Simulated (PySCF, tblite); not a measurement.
# C₃H₆BrGeN: geometry, infrared bands and NMR shifts

Wanted: the infrared bands and NMR shifts of C₃H₆BrGeN (`C#C[CH2][Ge@H]([NH2])[Br]`), by calculation.

The runs use tblite 0.8.0 and PySCF 2.14.0, with density-fitted response routines of our own; the level of theory stands in each step. All values are computed, except where a source is named. Atoms count from 0, in the outputs and in this text.

## 1. Starting geometry

12 atoms, charge 0, multiplicity 1; geometry from: force field or distance geometry start.

Bonds of the start (Å): C0–C1 1.23, C1–C2 1.46, C2–Ge3 1.96, Ge3–N4 1.84, Ge3–Br5 2.35, C0–H6 1.07, C2–H7 1.12, C2–H8 1.12, Ge3–H9 1.54, N4–H10 1.05, N4–H11 1.04.

## 2. Geometry optimisation with GFN2-xTB

The job: settings as JSON, then the geometry in Å.

```
{"job": {"kind": "relax", "xc": "GFN2-xTB", "basis": "xTB"}, "charge": 0, "multiplicity": 1}
C      2.354600     1.034000     0.218200
C      1.601700     0.130200    -0.139800
C      0.722200    -0.971200    -0.522900
Ge    -1.136700    -0.595200    -0.042000
N     -1.304800     1.224000     0.169300
Br    -1.525700    -1.625300     2.034800
H      2.979300     1.844900     0.513400
H      0.823900    -1.145300    -1.626100
H      1.026200    -1.925900    -0.014300
H     -2.102200    -1.196000    -1.084300
H     -1.779900     1.706400    -0.630400
H     -1.657300     1.518700     1.098000
```

The run is started by

```bash
$ OMP_NUM_THREADS=1 python probes_run.py task.json out
```

One launch serves the whole session: the jobs run in the order shown.

Output:

```text
step      E/eV     max force
  0    -500.09166    2.800
  1    -500.03757    7.309
  2    -500.24947    0.737
  3    -500.27112    0.407
  4    -500.29565    0.365
  5    -500.30287    0.284
  6    -500.31240    0.211
  7    -500.31534    0.220
  8    -500.32076    0.216
  9    -500.32397    0.158
 10    -500.32627    0.109
 11    -500.32743    0.101
 12    -500.32841    0.077
 13    -500.32930    0.084
 14    -500.33001    0.086
 15    -500.33055    0.066
 16    -500.33094    0.060
 17    -500.33124    0.050
 18    -500.33157    0.068
 19    -500.33202    0.088
 20    -500.33263    0.085
 21    -500.33328    0.071
 22    -500.33385    0.067
 23    -500.33439    0.094
 24    -500.33513    0.131
 25    -500.33622    0.143
 26    -500.33750    0.113
 27    -500.33873    0.089
 28    -500.34008    0.138
 29    -500.34193    0.211
 30    -500.33571    1.006
 31    -500.34582    0.283
 32    -500.34882    0.155
 33    -500.35090    0.703
 34    -500.35540    0.206
 35    -500.35863    0.161
 36    -500.34393    1.273
 37    -500.36949    0.347
 38    -500.37428    0.222
 39    -500.34905    1.244
 40    -500.37923    0.141
 41    -500.38129    0.093
 42    -500.38360    0.212
 43    -500.38463    0.120
 44    -500.38714    0.156
 45    -500.38852    0.199
 46    -500.38956    0.145
 47    -500.39017    0.073
 48    -500.39063    0.049
 49    -500.39116    0.077
 50    -500.39184    0.092
 51    -500.39261    0.077
 52    -500.39320    0.058
 53    -500.39355    0.050
 54    -500.39384    0.052
 55    -500.39429    0.072
 56    -500.39497    0.077
 57    -500.39585    0.072
 58    -500.39679    0.105
 59    -500.39766    0.130
 60    -500.39827    0.108
 61    -500.39893    0.091
 62    -500.39966    0.078
 63    -500.40066    0.161
 64    -500.40141    0.139
 65    -500.40217    0.091
 66    -500.40255    0.094
 67    -500.40296    0.065
 68    -500.40337    0.069
 69    -500.40466    0.126
 70    -500.40525    0.053
 71    -500.40568    0.050
 72    -500.40596    0.085
 73    -500.40630    0.066
 74    -500.40715    0.066
 75    -500.40788    0.053
 76    -500.40821    0.037
 77    -500.40835    0.070
 78    -500.40847    0.080
 79    -500.40867    0.044
 80    -500.40904    0.052
 81    -500.40928    0.078
 82    -500.40951    0.076
 83    -500.40967    0.057
 84    -500.40982    0.029
 85    -500.40994    0.028
 86    -500.41003    0.024
 87    -500.41012    0.033
 88    -500.41022    0.037
 89    -500.41033    0.033
 90    -500.41042    0.026
 91    -500.41045    0.015
 92    -500.41047    0.018
 93    -500.41048    0.011
 94    -500.41051    0.011
 95    -500.41056    0.014
 96    -500.41061    0.018
 97    -500.41066    0.020
 98    -500.41070    0.018
 99    -500.41076    0.014
100    -500.41081    0.014
101    -500.41086    0.014
102    -500.41089    0.020
103    -500.41093    0.023
104    -500.41101    0.048
105    -500.41115    0.084
106    -500.41145    0.078
107    -500.40878    0.332
108    -500.41235    0.153
109    -500.41290    0.121
110    -500.40584    0.411
111    -500.41367    0.072
112    -500.41407    0.060
113    -500.41392    0.143
114    -500.41476    0.047
115    -500.41498    0.057
116    -500.41529    0.105
117    -500.41562    0.067
118    -500.41613    0.032
119    -500.41672    0.048
120    -500.41691    0.043
121    -500.41698    0.037
122    -500.41703    0.049
123    -500.41713    0.054
124    -500.41726    0.051
125    -500.41734    0.034
126    -500.41740    0.025
127    -500.41747    0.029
128    -500.41757    0.027
129    -500.41769    0.023
130    -500.41778    0.018
131    -500.41783    0.015
132    -500.41786    0.016
133    -500.41789    0.014
134    -500.41792    0.012
135    -500.41794    0.010
136    -500.41796    0.010
137    -500.41797    0.009
```

Relaxation path: (not every step is listed) (the energy doesn't fall at every step)

| step | energy from step 0 (eV) | largest force (eV/Å) |
| --- | --- | --- |
| 0 | 0.0000 | 2.8002 |
| 1 | 0.0541 | 7.3086 |
| 2 | -0.1578 | 0.7371 |
| 3 | -0.1795 | 0.4069 |
| 4 | -0.2040 | 0.3647 |
| 5 | -0.2112 | 0.2841 |
| 6 | -0.2207 | 0.2106 |
| 7 | -0.2237 | 0.2199 |
| 8 | -0.2291 | 0.2161 |
| 20 | -0.2410 | 0.0845 |
| 32 | -0.2572 | 0.1552 |
| 44 | -0.2955 | 0.1562 |
| 56 | -0.3033 | 0.0766 |
| 68 | -0.3117 | 0.0691 |
| 80 | -0.3174 | 0.0524 |
| 92 | -0.3188 | 0.0177 |
| 104 | -0.3193 | 0.0484 |
| 116 | -0.3236 | 0.1050 |
| 128 | -0.3259 | 0.0269 |
| 132 | -0.3262 | 0.0164 |
| 133 | -0.3262 | 0.0136 |
| 134 | -0.3263 | 0.0121 |
| 135 | -0.3263 | 0.0099 |
| 136 | -0.3263 | 0.0098 |
| 137 | -0.3263 | 0.0095 |

Distances of close pairs at the start and the end, largest changes first:

| bond | before (Å) | after (Å) | change (Å) |
| --- | --- | --- | --- |
| C2–Ge3 | 1.957 | 2.026 | +0.069 |
| Ge3–Br5 | 2.351 | 2.282 | -0.069 |
| N4–H10 | 1.048 | 1.009 | -0.039 |
| C2–H8 | 1.124 | 1.091 | -0.032 |
| C0–C1 | 1.230 | 1.198 | -0.032 |
| C2–H7 | 1.121 | 1.092 | -0.030 |
| Ge3–N4 | 1.839 | 1.813 | -0.027 |
| N4–H11 | 1.036 | 1.011 | -0.025 |

The final coordinates are the input of the step that follows.

## 3. Harmonic vibrations with GFN2-xTB

The job: settings as JSON, then the geometry in Å.

```
{"job": {"kind": "ir", "xc": "GFN2-xTB", "basis": "xTB"}, "charge": 0, "multiplicity": 1}
C      2.310811     0.880332     0.499461
C      1.643679     0.053548    -0.054385
C      0.752118    -0.891795    -0.673051
Ge    -1.131513    -0.614680     0.018295
N     -1.765341     1.082830     0.062048
Br    -1.186524    -1.251303     2.208706
H      2.952688     1.571374     0.958539
H      0.750945    -0.756487    -1.756219
H      1.074518    -1.910527    -0.452087
H     -2.180904    -1.440613    -0.715132
H     -1.906600     1.551095    -0.820098
H     -1.312678     1.725540     0.697896
```

Output:

```text
mode    cm-1     km/mol
  1      25.3      1.35
  2      75.3      2.26
  3     117.5      8.36
  4     149.3      7.63
  5     168.9     26.51
  6     183.4     10.72
  7     282.5      0.42
  8     286.8      8.28
  9     354.4     13.62
 10     502.2     19.87
 11     523.9    186.32
 12     601.9     88.73
 13     626.8    149.79
 14     635.4     73.19
 15     655.4     42.40
 16     674.8     96.30
 17     730.3     48.73
 18     779.8    172.16
 19     999.5     13.55
 20    1087.0      8.27
 21    1148.5     11.25
 22    1407.4      5.06
 23    1485.0     49.49
 24    1818.2    425.09
 25    2277.8     21.61
 26    2947.5     30.75
 27    2961.8     11.06
 28    3396.9      8.95
 29    3423.9      4.72
 30    3463.9      3.16
```

Which atoms move in the most intense modes:

| cm⁻¹ | km/mol | atoms |
| --- | --- | --- |
| 524 | 186.3 | H11 28 %, N4 27 %, H10 19 % |
| 602 | 88.7 | H9 74 % |
| 627 | 149.8 | H9 42 %, H6 32 % |
| 635 | 73.2 | H6 68 %, C0 11 % |
| 675 | 96.3 | H9 35 %, H6 30 % |
| 780 | 172.2 | H11 33 %, H10 29 %, H9 17 %, N4 12 % |
| 1485 | 49.5 | H11 47 %, H10 45 % |
| 1818 | 425.1 | H9 98 % |

## 4. NMR shieldings: PBE0/pcSseg-1

Settings changed since step 3:

```diff
@@ -1,2 +1,2 @@
-{"job": {"kind": "ir", "xc": "GFN2-xTB", "basis": "xTB"}, "charge": 0, "multiplicity": 1}
+{"job": {"kind": "nmr", "xc": "PBE0", "basis": "pcSseg-1"}, "charge": 0, "multiplicity": 1}
 C      2.310811     0.880332     0.499461
```

Level: GIAO PBE0/pcSseg-1 NMR shielding, non-relativistic, gas phase.

Output:

```text
coarse grid: 50240 points
cycle   1  E = -4822.4280258603  dE = -1.238e+00  |g| = 1.205e+00  |ddm| = 3.555e+00
cycle   2  E = -4822.3581781254  dE =  6.985e-02  |g| = 1.188e+00  |ddm| = 1.467e+00
cycle   3  E = -4822.5342566198  dE = -1.761e-01  |g| = 2.652e-01  |ddm| = 9.819e-01
cycle   4  E = -4822.5446364957  dE = -1.038e-02  |g| = 1.165e-01  |ddm| = 2.517e-01
cycle   5  E = -4822.5474769905  dE = -2.840e-03  |g| = 3.672e-02  |ddm| = 1.008e-01
cycle   6  E = -4822.5477701462  dE = -2.932e-04  |g| = 8.281e-03  |ddm| = 2.868e-02
cycle   7  E = -4822.5477849902  dE = -1.484e-05  |g| = 1.734e-03  |ddm| = 7.764e-03
cycle   8  E = -4822.5477854645  dE = -4.743e-07  |g| = 4.896e-04  |ddm| = 2.003e-03
final grid: 102960 points
cycle   9  E = -4822.5477033615  dE = -3.669e-08  |g| = 6.137e-04  |ddm| = 2.218e-03
cycle  10  E = -4822.5477033311  dE =  3.042e-08  |g| = 7.753e-04  |ddm| = 1.491e-03
cycle  11  E = -4822.5477034386  dE = -1.075e-07  |g| = 6.973e-05  |ddm| = 7.720e-04
cycle  12  E = -4822.5477034396  dE = -1.003e-09  |g| = 1.975e-05  |ddm| = 6.916e-05
cycle  13  E = -4822.5477034397  dE = -6.730e-11  |g| = 8.973e-06  |ddm| = 1.991e-05
converged SCF energy = -4822.5477034397

GIAO shielding tensors (ppm)
atom      isotropic    diamagn.    paramagn.     s11        s22        s33       span
  0 C      110.659     257.458    -146.799     36.132     39.736    256.108    219.976
  1 C      103.511     262.449    -158.938      5.740     12.776    292.019    286.279
  2 C      168.513     253.684     -85.171    157.927    166.145    181.466     23.539
  3 Ge    1276.753    2753.236   -1476.483   1155.187   1308.655   1366.416    211.229
  4 N      246.180     320.042     -73.863    204.479    243.268    290.791     86.312
  5 Br    2683.361    3124.080    -440.719   2386.577   2741.247   2922.258    535.681
  6 H       30.305      33.889      -3.584     24.631     25.176     41.110     16.479
  7 H       29.700      29.109       0.591     24.185     27.971     36.944     12.759
  8 H       29.475      27.839       1.636     24.982     27.609     35.833     10.852
  9 H       25.698      26.702      -1.005     18.806     20.090     38.197     19.391
 10 H       31.502      31.455       0.047     23.159     25.419     45.929     22.770
 11 H       30.415      32.469      -2.054     23.047     27.211     40.986     17.939
```

It took 50 s on 1 thread of Arm Neoverse N1, shared host; peak memory 0.97 GiB.

Shifts follow as δ = σ(reference) − σ, with reference shieldings (ppm) from runs at the same level and on the same kind of geometry: ¹H TMS 31.72, ¹³C TMS 186.9, ¹⁵N NH3 267.7, ⁷³Ge GeMe4 1331, ⁷⁹Br HBr 2622. The references are single molecules in the gas phase, so shifts against H2O, NH3, PH3, H3PO4 or CFCl3 are not on the usual liquid scales and can be off by tens of ppm. Atoms listed in one row are averaged.

| atoms | environment | σ (ppm) | δ (ppm) |
| --- | --- | --- | --- |
| C1 | alkyne carbon | 103.5 | 83.4 |
| C0 | terminal alkyne carbon | 110.7 | 76.3 |
| C2 | propargylic sp3 CH2 bonded to Ge | 168.5 | 18.4 |
| H9 | hydrogen on a germanium bonded to C, Br, N | 25.70 | 6.02 |
| H8 | hydrogen on a propargylic sp3 CH2 bonded to Ge | 29.47 | 2.24 |
| H7 | hydrogen on a propargylic sp3 CH2 bonded to Ge | 29.70 | 2.02 |
| H6 | hydrogen on a terminal alkyne carbon | 30.31 | 1.41 |
| H10, H11 | hydrogen on a nitrogen bonded to Ge | 30.96 | 0.76 |
| Ge3 | germanium bonded to C, Br, N, H | 1277 | 54 |
| N4 | nitrogen bonded to Ge, 2 H | 246.2 | 21.5 |
| Br5 | bromine bonded to Ge | 2683 | -61 |

Charges from the same density, by scheme (e):

| atoms | Mulliken | IAO | Hirshfeld | ESP fit |
| --- | --- | --- | --- | --- |
| C0 | -0.34 | -0.26 | -0.13 | -0.53 |
| C1 | 0.15 | -0.02 | -0.05 | 0.16 |
| C2 | -0.43 | -0.53 | -0.13 | -0.46 |
| Ge3 | 0.84 | 0.88 | 0.42 | 0.54 |
| N4 | -0.65 | -0.80 | -0.32 | -0.98 |
| Br5 | -0.37 | -0.26 | -0.14 | -0.17 |

Mayer bond orders: C0–C1 2.55, C1–C2 1.09, C2–Ge3 0.85, Ge3–N4 1.01, Ge3–Br5 0.92.

## 5. Summary of results

```
                                                              quantity                             value
                             strongest single infrared mode (GFN2-xTB)             1818 cm⁻¹, 425 km/mol
                                          zero-point energy (GFN2-xTB)                     48.3 kcal/mol
                                ¹³C shifts against TMS (PBE0/pcSseg-1)              83.4, 76.3, 18.4 ppm
¹H shifts against TMS (PBE0/pcSseg-1, means over atoms taken as alike)  6.02, 2.24, 2.02, 1.41, 0.76 ppm
                             ⁷³Ge shifts against GeMe4 (PBE0/pcSseg-1)                            54 ppm
                                ¹⁵N shifts against NH3 (PBE0/pcSseg-1)                          21.5 ppm
                               ⁷⁹Br shifts against HBr (PBE0/pcSseg-1)                           -61 ppm
```

What this shows: The optimisation took 137 steps and gained 0.326 eV; among the close pairs (by a distance rule), C2–Ge3 changed most, from 1.957 to 2.026 Å. No mode is imaginary among the 30: a minimum at this level. The strongest single mode, at 1818 cm⁻¹, moves mainly H9. Unscaled tight-binding wavenumbers are off by several per cent, some by more. Its intensities can rank the bands wrongly. At PBE0/pcSseg-1: Shielding is most anisotropic at Br5 (span 536 ppm, paramagnetic term -441 ppm). Spin-orbit coupling is left out, which matters for shieldings and couplings at and beside the heavy atoms.
